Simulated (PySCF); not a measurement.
# C3H9ClSn: the cost of one run

Method: levels as typed in each script, gas phase, geometry from GFN2-xTB; program: PySCF 2.14.0.

### Step 1. Where the work starts

14 atoms, charge 0, spin multiplicity 1.

Bond lengths: C1–Sn2 2.205 Å, C1–H6 1.084 Å, C1–H7 1.084 Å, C1–H8 1.090 Å, Sn2–C3 2.205 Å, Sn2–C4 2.204 Å, Sn2–Cl5 2.334 Å, C3–H9 1.084 Å, C3–H10 1.081 Å, C3–H11 1.084 Å, C4–H12 1.084 Å, C4–H13 1.081 Å, C4–H14 1.084 Å. Angles: Sn2–C1–H6 110.2°, Sn2–C1–H7 109.6°, Sn2–C1–H8 109.3°, H6–C1–H7 109.4°, H6–C1–H8 109.8°, H7–C1–H8 108.6°, C1–Sn2–C3 113.6°, C1–Sn2–C4 113.4°, C1–Sn2–Cl5 105.1°, C3–Sn2–C4 113.4°, C3–Sn2–Cl5 105.0°, C4–Sn2–Cl5 105.2°, Sn2–C3–H9 110.2°, Sn2–C3–H10 109.6°, Sn2–C3–H11 109.6°, H9–C3–H10 108.8°, H9–C3–H11 109.4°, H10–C3–H11 109.3° and more.

Coordinates:

```tsv
atom	x (Å)	y (Å)	z (Å)
C1	0.8197	1.6507	1.3457
Sn2	0.2484	-0.0003	0.0009
C3	0.8122	-1.9921	0.7614
C4	0.8356	0.3362	-2.0970
Cl5	-2.0853	0.0036	-0.0086
H6	1.8988	1.7226	1.4117
H7	0.4201	2.5833	0.9651
H8	0.4009	1.4706	2.3362
H9	1.8910	-2.0854	0.8008
H10	0.4134	-2.1261	1.7576
H11	0.4091	-2.7572	0.1083
H12	1.9154	0.3519	-2.1850
H13	0.4396	1.2829	-2.4378
H14	0.4361	-0.4577	-2.7171
```

### Step 2. Density, bond paths and surface potential (PBE/def2-tzvp)

input.py

```python
import numpy as np
from pyscf import gto, scf, dft
from pyscf.scf import atom_ks, atom_hf
from scipy.linalg import block_diag

def solve(mol, dm0=None, hcore=None):
    mf = (dft.UKS if mol.spin else dft.RKS)(mol, xc='pbe')
    mf.grids.level = 3
    mf = mf.density_fit(auxbasis='def2-universal-jkfit')
    mf.conv_tol, mf.max_cycle = 1e-8, 80
    if hcore is not None:
        mf.get_hcore = lambda *args: hcore
    mf.kernel(dm0)
    if not mf.converged:
        mf = mf.newton().run(mf.mo_coeff, mf.mo_occ, max_cycle=30)
    assert mf.converged, 'SCF not converged'
    return mf

mol = gto.M(atom='''
C      0.81969     1.65066     1.34573
Sn     0.24841    -0.00028     0.00093
C      0.81220    -1.99207     0.76136
C      0.83555     0.33619    -2.09700
Cl    -2.08526     0.00356    -0.00865
H      1.89880     1.72258     1.41172
H      0.42009     2.58330     0.96508
H      0.40087     1.47064     2.33622
H      1.89097    -2.08535     0.80085
H      0.41342    -2.12607     1.75759
H      0.40910    -2.75724     0.10834
H      1.91537     0.35189    -2.18501
H      0.43965     1.28286    -2.43783
H      0.43607    -0.45774    -2.71706
''', basis='def2-tzvp', ecp={'Sn': 'def2-tzvp'}, charge=0, spin=0, verbose=4)
mf = solve(mol)
mf.analyze()
# spherically averaged free atoms, for the promolecule
atom_ks.AtomSphAverageRKS.init_guess_by_vsap = lambda self, mol=None: self.init_guess_by_minao(mol)  # core potentials
atm = atom_ks.get_atm_nrks(mol, xc='pbe')
pro = block_diag(*[(atm[a[0]][2] * atm[a[0]][3]) @ atm[a[0]][2].T for a in mol._atom])
np.savez('result.npz', e=mf.e_tot, c=mf.mo_coeff, occ=mf.mo_occ, eps=mf.mo_energy, pro=pro, dip=mf.dip_moment(verbose=0), s2=mf.spin_square()[0])
```

Run with:

```console
$ OMP_NUM_THREADS=1 python input.py
```

Q: Estimate wall time and peak memory on 1 thread of Intel Xeon 6975P-C (Granite Rapids), shared host.

About 34 s, with a peak of 0.78 GiB.
